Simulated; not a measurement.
# Ni: one candidate structure

Aim: relax Ni from this start, beta-tin type (I4_1/amd, No. 141), and see where it ends.

Method: DFT PBEsol, scalar-relativistic, plane waves, PAW.

### Step 1. Starting point

It takes space group I4_1/amd (No. 141, tetragonal). Conventional cell: a = 4.305 Å, b = 4.305 Å, c = 2.348 Å, α = 90.00°, β = 90.00°, γ = 90.00°. Ni (site symmetry -4m2) has 6 Ni at 2.23 to 2.35 Å as nearest neighbours.

Coordinates:

```
CELL_PARAMETERS angstrom
-2.15234 2.15234 1.17414
2.15234 -2.15234 1.17414
2.15234 2.15234 -1.17414
ATOMIC_POSITIONS crystal
Ni 0.00000 0.00000 0.00000
Ni 0.75000 0.25000 0.50000
```

### Step 2. Probe: one point at the start

File input.yaml:

```yaml
crystal:
  lattice:
    - [-2.1523410896, 2.1523410896, 1.1741417954]
    - [2.1523410896, -2.1523410896, 1.1741417954]
    - [2.1523410896, 2.1523410896, -1.1741417954]
  atoms:
    - { symbol: Ni, position: [0.0, 0.0, 0.0], spin: 2.0 }
    - { symbol: Ni, position: [0.75, 0.25, 0.5], spin: 2.0 }
basis:
  ecutwfc: 420
kpoints:
  mp_grid: { grid: [8, 8, 8] }
hamiltonian:
  xc: pbesol
scf:
  occupations: { method: gaussian, width: 0.1 }
  lower_state_search: "off"
output:
  forces: true
  stress: true
  eigenvalues: true
  populations: true
magnetization:
  spin_polarized: true
```

Output (excerpt; [...] marks lines left out):

```text
[...]
SCF converged after 11 iterations
Magnetization: 1.1480 μB (18.5740 up, 17.4260 down)
Absolute magnetization: 1.2536 μB (∫|ρ↑−ρ↓|, with the PAW one-centre terms)
Spin contamination: 0.0082 ħ² per cell (⟨S²⟩ above its minimum at these occupations)
Per-site moments (μB) at R_I (Å): [(0.5968604770294407, 0.9202748720612896), (0.5968604770294406, 0.9202748720612896)]
Free energy (F): -11608.902667 eV
[...]
E sigma→0 (E₀):  -11608.894217 eV
Entropy (-TS):   -0.016899 eV (-8.450 meV/atom)
Fermi energy:    18.007630 eV
[...]
--- Forces (eV/Å), atoms counted from 1 ---
  atom   1  Ni    -0.00000000    -0.00000000     0.00000000
  atom   2  Ni     0.00000000    -0.00000000    -0.00000000
[...]
--- Stress (GPa, compression-positive) ---
       10.009263       0.000000      -0.000000
        0.000000      10.009263       0.000000
       -0.000000      -0.000000       9.407821
  P = ⅓ Tr σ = 9.8088 GPa (98.088 kbar)
--- Band table (eV; the first three rows and the last of 118) ---
  k-point 0 ↑: bands = ["-85.2896", "-85.1960", "-45.9328", "-45.9328", "-45.6801", "-45.6748", "-45.6246", "-45.6246", "8.8927", "13.1697", "14.0523", "14.4292", "14.8538", "16.7899", "16.7899", "16.8308", "16.8308", "17.7540", "18.2154", "24.4254", "24.4254", "30.8831", "32.0712", "40.6455"]
[...]
--- Löwdin populations: 2 sites ---
  site symbol       q [e]    m [muB]
     0     Ni     17.7850     0.5926
     1     Ni     17.7850     0.5926
  spilling = 0.011945 (of n_electrons = 36.000000)
```

It took 11 s on 1 thread of an Arm CPU, shared host; peak memory 0.36 GiB.

Site by site:

```csv
atom,moment in the atom's sphere (μB),Löwdin electrons
Ni1,0.60,17.79
Ni2,0.60,17.79
```

The Löwdin counts miss 0.43 of the 36 electrons, which the atomic orbitals do not span, so they are no charges.

The probe gives pressure 9.8 GPa, largest force 0.00 eV/Å, gap on this mesh none (metal). Stress or forces are large, so a loose relaxation on a coarse mesh comes first.

### Step 3. A loose first relaxation

Edit input.yaml of step 2 so:

```diff
@@ -6,4 +6,4 @@
   atoms:
-    - { symbol: Ni, position: [0.0, 0.0, 0.0], spin: 2.0 }
-    - { symbol: Ni, position: [0.75, 0.25, 0.5], spin: 2.0 }
+    - { symbol: Ni, position: [0.0, 0.0, 0.0], spin: 0.66 }
+    - { symbol: Ni, position: [0.75, 0.25, 0.5], spin: 0.66 }
 basis:
@@ -24 +24,6 @@
   spin_polarized: true
+relax:
+  adjacent_minimum: "off"
+  f_tol: 0.04
+  max_steps: 70
+  cell: { stress_tol: 0.4 }
```

Output:

```text
Warning: RAYON_NUM_THREADS=1 ignored (pool sized by the plan → 1); use --threads N
Engine: dft, aarch64-unknown-linux-gnu
Pseudopotentials: kind: paw
Pseudopotential: Ni, paw, valence charge 18, recommended cutoff 420 eV (normal), Ni.paw
Functional definition: PBEsol
  exchange = pbesol_x
  correlation = pbesol_c
Crystal: 2 atoms, lattice volume = 21.757 Å³
Basis set: ecut = 420 eV, 419 PW (Γ), exchange–correlation on 48×48×48 points (8 copies of the dense FFT grid, shifted against one another)
Bands: 23, of which v1, the nominal top of the filled ones, is band 18 counted from 1 (17 counted from 0)
Symmetry: 16 space group operations
Space group: I41/amd (ITA 141), of the structure as read, at distance tolerance 2.8e-5 Å
Magnetic group: BNS 141.551 (UNI 1211), of the structure as read, at distance tolerance 2.8e-5 Å
k-points: 59 of 512
Non-local potential: Ni, projectors of the file, l = 0: 3, l = 1: 2, l = 2: 3, l = 3: 1
PAW form: soft (Blöchl's): semilocal exchange-correlation on the pseudo side does not see the compensation charge
PAW frozen core: Ni, regenerated for the run's functional, and the local potential with it (the file was generated under x = pbe(κ = 0.804, μ = 0.2195149727645171), c = pbe(β = 0.06672455060314922))
PAW one-centre angular grid: Ni, 590 points (default); XC on 64 Gauss nodes
Initial density: superposition of atomic densities (chi_scale 0.1, normalization cell)
Starting moments: Σ|m| = 1.32 μB on 2 of 2 sites
Initial wavefunctions: pseudopotential atomic-orbital guess
Functional: x = pbesol(κ = 0.804, μ = 0.12345679012345678), c = pbesol(β = 0.046)
iter 1 solved again at ethr=4.72e-4 eV; its pass at ethr=3.10e-3 eV (dr2=1.70e-1 eV) is discarded
SCF iter   1: F=—  HF=-11608.884263 eV  |F-HF|=—  |Δ(HF+E_count)|=         —  Δρ=2.39e-2 (↑1.92e-2 ↓2.39e-2)  dr2=1.70e-1  dr2_m=1.04e-2  M=1.077 μB ∫|m|=1.110 μB  β_m=0.30  ethr=4.72e-4  ⟨swp⟩=1.0  Hψ=13547  notcnv=0
preconditioner: auto → none  [metal: Δε(μ)=0.012 eV  Ē_g=9.827 eV  σ=0.100 eV  W_gap=0.07  n_scr=8 (ndim 8)  ℏωp=35.6 eV  f_vac=0.000  D(μ)=3.61/eV (n_scr^D=54)  sad-step TF]
SCF iter   2: F=—  HF=-11608.894078 eV  |F-HF|=—  |Δ(HF+E_count)|=   9.82e-3  Δρ=1.48e-2 (↑1.14e-2 ↓1.48e-2)  dr2=5.91e-2  dr2_m=5.38e-3  M=1.071 μB ∫|m|=1.116 μB  β_m=0.30  ethr=4.71e-4  ⟨swp⟩=2.0  Hψ=3245  notcnv=0
SCF iter   3: F=—  HF=-11608.900417 eV  |F-HF|=—  |Δ(HF+E_count)|=   6.34e-3  Δρ=6.78e-3 (↑5.79e-3 ↓6.78e-3)  dr2=1.47e-2  dr2_m=2.81e-3  M=1.073 μB ∫|m|=1.128 μB  β_m=0.30  ethr=1.64e-4  ⟨swp⟩=2.0  Hψ=3242  notcnv=0
SCF iter   4: F=—  HF=-11608.895266 eV  |F-HF|=—  |Δ(HF+E_count)|=   5.15e-3  Δρ=3.78e-3 (↑3.78e-3 ↓3.61e-3)  dr2=6.28e-4  dr2_m=1.79e-3  M=1.078 μB ∫|m|=1.141 μB  β_m=1.00  ethr=4.09e-5  ⟨swp⟩=2.5  Hψ=4584  notcnv=0
SCF iter   5: F=—  HF=-11608.900445 eV  |F-HF|=—  |Δ(HF+E_count)|=   5.18e-3  Δρ=1.79e-3 (↑5.98e-4 ↓1.79e-3)  dr2=1.91e-4  dr2_m=2.60e-4  M=1.070 μB ∫|m|=1.157 μB  β_m=1.00  ethr=1.74e-6  ⟨swp⟩=2.1  Hψ=5353  notcnv=0
SCF iter   6: F=—  HF=-11608.901072 eV  |F-HF|=—  |Δ(HF+E_count)|=   6.28e-4  Δρ=1.32e-3 (↑2.71e-4 ↓1.32e-3)  dr2=2.10e-4  dr2_m=8.27e-5  M=1.073 μB ∫|m|=1.166 μB  β_m=1.00  ethr=5.29e-7  ⟨swp⟩=1.5  Hψ=3163  notcnv=0
SCF iter   7: F=—  HF=-11608.901683 eV  |F-HF|=—  |Δ(HF+E_count)|=   6.11e-4  Δρ=6.60e-4 (↑3.79e-4 ↓6.60e-4)  dr2=1.21e-5  dr2_m=5.11e-5  M=1.078 μB ∫|m|=1.173 μB  β_m=1.00  ethr=5.29e-7  ⟨swp⟩=2.0  Hψ=3808  notcnv=0
SCF iter   8: F=—  HF=-11608.901911 eV  |F-HF|=—  |Δ(HF+E_count)|=   2.28e-4  Δρ=7.33e-4 (↑2.97e-4 ↓7.33e-4)  dr2=2.90e-5  dr2_m=4.88e-5  M=1.083 μB ∫|m|=1.179 μB  β_m=1.00  ethr=3.36e-8  ⟨swp⟩=2.0  Hψ=4591  notcnv=0
SCF iter   9: F=—  HF=-11608.902098 eV  |F-HF|=—  |Δ(HF+E_count)|=   1.88e-4  Δρ=4.55e-4 (↑4.55e-4 ↓4.23e-4)  dr2=3.89e-7  dr2_m=3.79e-5  M=1.088 μB ∫|m|=1.184 μB  β_m=1.00  ethr=3.36e-8  ⟨swp⟩=2.0  Hψ=4834  notcnv=0
SCF iter  10: F=—  HF=-11608.902219 eV  |F-HF|=—  |Δ(HF+E_count)|=   1.21e-4  Δρ=4.45e-4 (↑4.10e-4 ↓4.45e-4)  dr2=1.02e-6  dr2_m=3.53e-5  M=1.093 μB ∫|m|=1.189 μB  β_m=1.00  ethr=1.08e-9  ⟨swp⟩=2.0  Hψ=4884  notcnv=0
SCF iter  11: F=—  HF=-11608.902303 eV  |F-HF|=—  |Δ(HF+E_count)|=   8.35e-5  Δρ=4.16e-4 (↑3.53e-4 ↓4.16e-4)  dr2=1.14e-6  dr2_m=2.88e-5  M=1.097 μB ∫|m|=1.194 μB  β_m=1.00  ethr=1.08e-9  ⟨swp⟩=2.0  Hψ=4881  notcnv=0
SCF iter  12: F=—  HF=-11608.902369 eV  |F-HF|=—  |Δ(HF+E_count)|=   6.59e-5  Δρ=3.49e-4 (↑3.49e-4 ↓3.49e-4)  dr2=1.83e-9  dr2_m=2.43e-5  M=1.101 μB ∫|m|=1.198 μB  β_m=1.00  ethr=1.08e-9  ⟨swp⟩=2.0  Hψ=4870  notcnv=0
SCF iter  13: F=—  HF=-11608.902420 eV  |F-HF|=—  |Δ(HF+E_count)|=   5.11e-5  Δρ=3.40e-4 (↑3.40e-4 ↓3.35e-4)  dr2=7.89e-8  dr2_m=2.26e-5  M=1.104 μB ∫|m|=1.202 μB  β_m=1.00  ethr=5.09e-12  ⟨swp⟩=3.1  Hψ=7119  notcnv=0
SCF iter  14: F=—  HF=-11608.902459 eV  |F-HF|=—  |Δ(HF+E_count)|=   3.93e-5  Δρ=3.32e-4 (↑3.32e-4 ↓3.23e-4)  dr2=5.22e-7  dr2_m=2.05e-5  M=1.108 μB ∫|m|=1.206 μB  β_m=1.00  ethr=5.09e-12  ⟨swp⟩=3.1  Hψ=7080  notcnv=0
SCF iter  15: F=—  HF=-11608.902491 eV  |F-HF|=—  |Δ(HF+E_count)|=   3.16e-5  Δρ=3.19e-4 (↑3.19e-4 ↓3.07e-4)  dr2=1.01e-6  dr2_m=1.78e-5  M=1.111 μB ∫|m|=1.210 μB  β_m=0.30  ethr=5.09e-12  ⟨swp⟩=3.1  Hψ=7070  notcnv=0
Mixer restart at iter 15: flushing history
spin-set hold released at iteration 15 (site moments' squared step at or under half its running peak, from the soft ceiling on): the magnetisation degrees of freedom join the quasi-Newton model from the next iteration; the mixer history was flushed
SCF iter  16: F=—  HF=-11608.902540 eV  |F-HF|=—  |Δ(HF+E_count)|=   4.99e-5  Δρ=4.62e-4 (↑4.62e-4 ↓4.54e-4)  dr2=6.46e-7  dr2_m=4.06e-5  M=1.114 μB ∫|m|=1.213 μB  β_m=0.65  ethr=5.09e-12  ⟨swp⟩=3.6  Hψ=7247  notcnv=0
SCF iter  17: F=—  HF=-11608.902599 eV  |F-HF|=—  |Δ(HF+E_count)|=   5.90e-5  Δρ=6.61e-4 (↑6.61e-4 ↓6.52e-4)  dr2=3.34e-7  dr2_m=8.53e-5  M=1.119 μB ∫|m|=1.220 μB  β_m=0.13  ethr=5.09e-12  ⟨swp⟩=4.2  Hψ=8346  notcnv=0
SCF iter  18: F=—  HF=-11608.902583 eV  |F-HF|=—  |Δ(HF+E_count)|=   1.61e-5  Δρ=2.71e-4 (↑2.27e-4 ↓2.71e-4)  dr2=9.92e-7  dr2_m=1.14e-5  M=1.123 μB ∫|m|=1.223 μB  β_m=0.14  ethr=5.09e-12  ⟨swp⟩=3.7  Hψ=7349  notcnv=0
SCF iter  19: F=—  HF=-11608.902625 eV  |F-HF|=—  |Δ(HF+E_count)|=   4.14e-5  Δρ=1.38e-4 (↑1.14e-4 ↓1.38e-4)  dr2=2.53e-7  dr2_m=2.90e-6  M=1.131 μB ∫|m|=1.233 μB  β_m=0.33  ethr=5.09e-12  ⟨swp⟩=4.3  Hψ=8623  notcnv=0
SCF iter  20: F=—  HF=-11608.902666 eV  |F-HF|=—  |Δ(HF+E_count)|=   4.17e-5  Δρ=6.07e-5 (↑3.40e-5 ↓6.07e-5)  dr2=8.95e-8  dr2_m=4.03e-7  M=1.149 μB ∫|m|=1.254 μB  β_m=0.38  ethr=5.09e-12  ⟨swp⟩=4.1  Hψ=9260  notcnv=0
iter 21 did not close the SCF: its close was put off for a magnetic moment that had not settled (scf_convergence_deferred on its scf_iter line)
SCF iter  21: F=-11608.902666 eV  HF=-11608.902666 eV  |F-HF|=7.82e-11  |Δ(HF+E_count)|=   9.20e-8  Δρ=1.82e-5 (↑8.95e-6 ↓1.82e-5)  dr2=2.08e-8  dr2_m=2.84e-8  M=1.148 μB ∫|m|=1.252 μB  β_m=0.50  ethr=5.09e-12  ⟨swp⟩=5.3  Hψ=11381  notcnv=0
iter 22 did not close the SCF: its close was put off for a magnetic moment that had not settled (scf_convergence_deferred on its scf_iter line)
SCF iter  22: F=-11608.902666 eV  HF=-11608.902667 eV  |F-HF|=2.30e-8  |Δ(HF+E_count)|=   1.62e-8  Δρ=1.06e-5 (↑1.06e-5 ↓8.96e-6)  dr2=2.61e-8  dr2_m=7.28e-9  M=1.148 μB ∫|m|=1.252 μB  β_m=0.49  ethr=5.09e-12  ⟨swp⟩=2.0  Hψ=9919  notcnv=0
SCF iter  23: F=-11608.902667 eV  HF=-11608.902667 eV  |F-HF|=8.42e-10  |Δ(HF+E_count)|=   1.11e-9  Δρ=3.15e-6 (↑3.11e-6 ↓3.15e-6)  dr2=3.29e-10  dr2_m=1.74e-9  M=1.148 μB ∫|m|=1.253 μB  ethr=5.09e-12  ⟨swp⟩=1.9  Hψ=9015  notcnv=0
SCF 1 converged in 23 iterations: F = -11608.902667 eV  dr2 = 3.29e-10
relax step   1: F+E_penalty+E_count = -11608.90266651 eV  Δ(F+E_penalty+E_count) = +0.000e0 eV  max|allowed force component| = 3.469e-17 eV/Å  Δτ_max = 0.0000 Å  P = +9.809 GPa  Ω = 21.757 Å³  (23 SCF iters, dr2 threshold 1.00e-7 eV, accepted)
[... 16 lines left out ...]
relax step   2: F+E_penalty+E_count = -11608.92562601 eV  Δ(F+E_penalty+E_count) = -2.296e-2 eV  max|allowed force component| = 1.388e-17 eV/Å  Δτ_max = 0.0000 Å  P = +4.923 GPa  Ω = 22.264 Å³  energy of the carried Pulay correction = -2.111e-4 eV  (8 SCF iters, dr2 threshold 2.00e-7 eV, accepted)
[... 12 lines left out ...]
relax step   3: F+E_penalty+E_count = -11608.93405165 eV  Δ(F+E_penalty+E_count) = -8.426e-3 eV  max|allowed force component| = 1.388e-17 eV/Å  Δτ_max = 0.0000 Å  P = +0.341 GPa  Ω = 22.799 Å³  energy of the carried Pulay correction = -4.288e-4 eV  (8 SCF iters, dr2 threshold 2.00e-7 eV, accepted)
[... 10 lines left out ...]
relax step   4: F+E_penalty+E_count = -11608.93444644 eV  Δ(F+E_penalty+E_count) = -3.948e-4 eV  max|allowed force component| = 0.000e0 eV/Å  Δτ_max = 0.0000 Å  P = +0.341 GPa  Ω = 22.799 Å³  stress off target by 3.61e-1 GPa  SCF on the basis re-selected at this cell (its energy is not comparable with the rows above)  (6 SCF iters)
basis re-selected at this cell: Δ(F+E_penalty+E_count) = -3.948e-4 eV, ΔP = +0.000 GPa vs the last step (what re-selecting the basis moved, of the pressure what is left beyond the Pulay correction that the steps carried, after the strain that the cell walked since its last selection, with what the two solves' SCF thresholds leave and, on support functions, any second-order correction that the steps lacked; it is no measure of the basis error at this ecutwfc). This SCF's stress stands 3.61e-1 GPa from its target on what of the cell is left free (relax.cell.stress_tol is 4.00e-1 GPa) and its largest allowed force component is 0.00e0 eV/Å (relax.f_tol is 4.00e-2 eV/Å): within both
SCF converged after 6 iterations
Magnetization: 1.2930 μB (18.6465 up, 17.3535 down)
Absolute magnetization: 1.4167 μB (∫|ρ↑−ρ↓|, with the PAW one-centre terms)
Spin contamination: 0.0107 ħ² per cell (⟨S²⟩ above its minimum at these occupations)
Per-site moments (μB) at R_I (Å): [(0.673660938460364, 0.9349869763418599), (0.673660938460364, 0.9349869763418599)]
Free energy (F): -11608.934446 eV
Harris-Foulkes:  -11608.934446 eV  (|F-HF|=1.64e-11)
Internal energy: -11608.917978 eV  (E = F + TS)
E sigma→0 (E₀):  -11608.926212 eV
Entropy (-TS):   -0.016468 eV (-8.234 meV/atom)
Fermi energy:    16.966942 eV
--- Per-component energies (eV) ---
  E_band       = -605.981633
  E_kinetic    = 566.396853
  E_local      = -7153.306246  (includes V_loc(G=0)·N_el)
  E_nonlocal   = 1276.860079
  E_hartree    = 2986.676949
  E_xc         = -168.217433
  E_vxc        = -217.683831  (∫ρ·V_xc dr)
  E_paw        = -3192.525263  (= ΣΔE_a)
  E_vpaw       = -1051.603637  (= ΣTr[D̂ρ^β])
  E_aug_tail   = 0.000988  (compensation charges beyond the density's cutoff)
  E_ewald      = -5925.198484
  E_core_change = 0.394578  (= ΣΔE_core)
  E_smearing   = -0.016468  (= −TS)
  E_closure    = 0.000000  (closes the sum)
  Σ components = -11608.934446   (vs F -11608.934446, Δ=0.00e0)
--- Forces (eV/Å), atoms counted from 1 ---
  atom   1  Ni    -0.00000000    -0.00000000     0.00000000
  atom   2  Ni    -0.00000000    -0.00000000     0.00000000
  max |Σ_I F_I| component: 8.33e-17 eV/Å
--- Stress (GPa, compression-positive) ---
        0.361207       0.000000       0.000000
        0.000000       0.361207       0.000000
        0.000000      -0.000000       0.301848
  P = ⅓ Tr σ = 0.3414 GPa (3.414 kbar)
--- Band table (eV; the first three rows and the last of 118) ---
  k-point 0 ↑: bands = ["-86.3040", "-86.2267", "-46.9288", "-46.9288", "-46.7161", "-46.7114", "-46.6661", "-46.6661", "8.1657", "12.3938", "13.1785", "13.5281", "13.9275", "15.7442", "15.7442", "15.7831", "15.7831", "16.6363", "17.0556", "23.1890", "23.1890", "29.4753", "30.3237"]
  k-point 1 ↑: bands = ["-86.3010", "-86.2296", "-46.9206", "-46.9197", "-46.7237", "-46.7099", "-46.6770", "-46.6683", "8.4282", "12.4939", "13.2435", "13.4790", "13.8753", "15.7023", "15.7805", "15.8235", "15.8242", "16.5524", "16.8035", "21.6418", "23.7393", "29.8842", "31.9582"]
  k-point 2 ↑: bands = ["-86.2926", "-86.2379", "-46.8972", "-46.8935", "-46.7461", "-46.7078", "-46.7056", "-46.6742", "9.1930", "12.6856", "13.4084", "13.4439", "13.7651", "15.4509", "15.8416", "15.8673", "15.9290", "16.3552", "16.3977", "19.0782", "25.1466", "30.2502", "34.4439"]
  k-point 58 ↓: bands = ["-85.4353", "-85.4353", "-46.1624", "-46.1624", "-45.9088", "-45.9088", "-45.8244", "-45.8244", "12.8584", "12.8584", "14.5900", "14.5900", "15.8250", "15.8250", "16.1445", "16.1445", "16.5696", "16.5696", "16.6009", "16.6009", "21.8103", "21.8103", "36.9165"]
--- Relaxed structure (3 steps of the walk, 3 accepted, 1 SCFs on fresh bases) ---
  F+E_penalty+E_count = -11608.93444644 eV   max|allowed force component| = 0.000e0 eV/Å   (the final SCF, on the basis selected at the relaxed cell)
  cell:  # Å, volume = 22.7990 Å³
    - [-2.1869040884717834, 2.1869040884717834, 1.1917804460764767]
    - [2.1869040884717834, -2.1869040884717834, 1.1917804460764767]
    - [2.1869040884717834, 2.1869040884717834, -1.1917804460764767]
  atoms:
    - { symbol: Ni, position: [6.43070479316495e-35, 5.731636798634327e-35, -1.398135989061246e-36] }
    - { symbol: Ni, position: [0.75, 0.25, 0.5] }
--- Löwdin populations: 2 sites ---
  site symbol       q [e]    m [muB]
     0     Ni     17.7842     0.6687
     1     Ni     17.7842     0.6687
  spilling = 0.011991 (of n_electrons = 36.000000)
```

Wall time 39 s (1 thread of an Arm CPU, shared host); peak memory 0.37 GiB.

The steps of the relaxation:

| step | E - E(step 1) (eV/cell) | largest force component (eV/Å) | pressure (GPa) | volume (Å³) |
| --- | --- | --- | --- | --- |
| 1 | 0.0000 | 0.0000 | 9.81 | 21.76 |
| 2 | -0.0230 | 0.0000 | 4.92 | 22.26 |
| 3 | -0.0314 | 0.0000 | 0.34 | 22.80 |
| 4 | -0.0318 | 0.0000 | 0.34 | 22.80 |

Step 1 is the start. Step 4 repeats the geometry before it on a plane-wave basis chosen anew for that cell, so its energy need not be comparable with the rows above.

Lengths and angles in the start's conventional setting:

|  | before | after | change |
| --- | --- | --- | --- |
| a (Å) | 4.305 | 4.374 | +1.6 % |
| b (Å) | 4.305 | 4.374 | +1.6 % |
| c (Å) | 2.348 | 2.384 | +1.5 % |
| volume (Å³/atom) | 10.88 | 11.40 | +4.8 % |
| shortest distance (Å) | 2.231 | 2.267 | +1.6 % |
| space group (0.01 Å) | I4_1/amd | I4_1/amd | same |

The run keeps the 16 symmetry operations of the start, so it could not have lowered the symmetry.

Site by site:

```csv
atom,moment in the atom's sphere (μB),Löwdin electrons
Ni1,0.67,17.78
Ni2,0.67,17.78
```

The Löwdin counts miss 0.43 of the 36 electrons, which the atomic orbitals do not span, so they are no charges.

### Step 4. Full relaxation

File input.yaml:

```yaml
crystal:
  lattice:
    - [-2.1869040885, 2.1869040885, 1.1917804461]
    - [2.1869040885, -2.1869040885, 1.1917804461]
    - [2.1869040885, 2.1869040885, -1.1917804461]
  atoms:
    - { symbol: Ni, position: [0.0, 0.0, 0.0], spin: 0.74 }
    - { symbol: Ni, position: [0.75, 0.25, 0.5], spin: 0.74 }
basis:
  ecutwfc: 420
kpoints:
  mp_grid: { grid: [26, 26, 26] }
hamiltonian:
  xc: pbesol
scf:
  occupations: { method: gaussian, width: 0.1 }
output:
  forces: true
  stress: true
  eigenvalues: true
  populations: true
magnetization:
  spin_polarized: true
relax:
  adjacent_minimum: "off"
  f_tol: 0.01
  max_steps: 80
  cell: { stress_tol: 0.05 }
```

Output (excerpt; [...] marks lines left out):

```text
Warning: RAYON_NUM_THREADS=1 ignored (pool sized by the plan → 1); use --threads N
[...]
Pseudopotentials: kind: paw
Pseudopotential: Ni, paw, valence charge 18, recommended cutoff 420 eV (normal), Ni.paw
Functional definition: PBEsol
[...]
Crystal: 2 atoms, lattice volume = 22.799 Å³
Basis set: ecut = 420 eV, 435 PW (Γ), exchange–correlation on 48×48×48 points (8 copies of the dense FFT grid, shifted against one another)
Bands: 23, of which v1, the nominal top of the filled ones, is band 18 counted from 1 (17 counted from 0)
Symmetry: 16 space group operations
Space group: I41/amd (ITA 141), of the structure as read, at distance tolerance 2.8e-5 Å
Magnetic group: BNS 141.551 (UNI 1211), of the structure as read, at distance tolerance 2.8e-5 Å
k-points: 1330 of 17576
[...]
Starting moments: Σ|m| = 1.48 μB on 2 of 2 sites
[...]
        0.000000       0.002935      -0.000000
       -0.000000      -0.000000       0.011234
  P = ⅓ Tr σ = 0.0057 GPa (0.057 kbar)
--- Band table (eV; the first three rows and the last of 2660) ---
[... band rows left out ...]
[...]
--- Relaxed structure (3 steps of the walk, 3 accepted, 1 SCFs on fresh bases) ---
  F+E_penalty+E_count = -11608.93622043 eV   max|allowed force component| = 6.939e-18 eV/Å   (the final SCF, on the basis selected at the relaxed cell)
  cell:  # Å, volume = 22.8322 Å³
    - [-2.1897708340731397, 2.1897708340731397, 1.1903929564167965]
    - [2.1897708340731397, -2.1897708340731397, 1.1903929564167965]
    - [2.1897708340731397, 2.1897708340731397, -1.1903929564167965]
  atoms:
    - { symbol: Ni, position: [6.060040098061931e-35, 6.060040098061931e-35, -1.6801043724177242e-69] }
    - { symbol: Ni, position: [0.7499999999999999, 0.25000000000000006, 0.49999999999999994] }
--- Löwdin populations: 2 sites ---
  site symbol       q [e]    m [muB]
     0     Ni     17.7847     0.6614
     1     Ni     17.7847     0.6614
  spilling = 0.011963 (of n_electrons = 36.000000)
```

Run time: 12 min. Hardware: 1 thread of an Arm CPU, shared host; peak memory 1.3 GiB.

The steps of the relaxation:

| step | E - E(step 1) (eV/cell) | largest force component (eV/Å) | pressure (GPa) | volume (Å³) |
| --- | --- | --- | --- | --- |
| 1 | 0.0000 | 0.0000 | 0.28 | 22.80 |
| 2 | -0.0001 | 0.0000 | 0.14 | 22.82 |
| 3 | -0.0001 | 0.0000 | 0.01 | 22.83 |
| 4 | -0.0001 | 0.0000 | 0.01 | 22.83 |

Step 1 is the start. Step 4 repeats the geometry before it on a plane-wave basis chosen anew for that cell, so its energy need not be comparable with the rows above.

Lengths and angles in the start's conventional setting:

|  | before | after | change |
| --- | --- | --- | --- |
| a (Å) | 4.374 | 4.380 | +0.1 % |
| b (Å) | 4.374 | 4.380 | +0.1 % |
| c (Å) | 2.384 | 2.381 | -0.1 % |
| volume (Å³/atom) | 11.40 | 11.42 | +0.1 % |
| shortest distance (Å) | 2.267 | 2.269 | +0.1 % |
| space group (0.01 Å) | I4_1/amd | I4_1/amd | same |

Forces and stress were held to the start's 16 operations: a distortion of lower symmetry was not tested.

Site by site:

```csv
atom,moment in the atom's sphere (μB),Löwdin electrons
Ni1,0.67,17.78
Ni2,0.67,17.78
```

The Löwdin counts miss 0.43 of the 36 electrons, which the atomic orbitals do not span, so they are no charges.

[end of part 1 of 2]
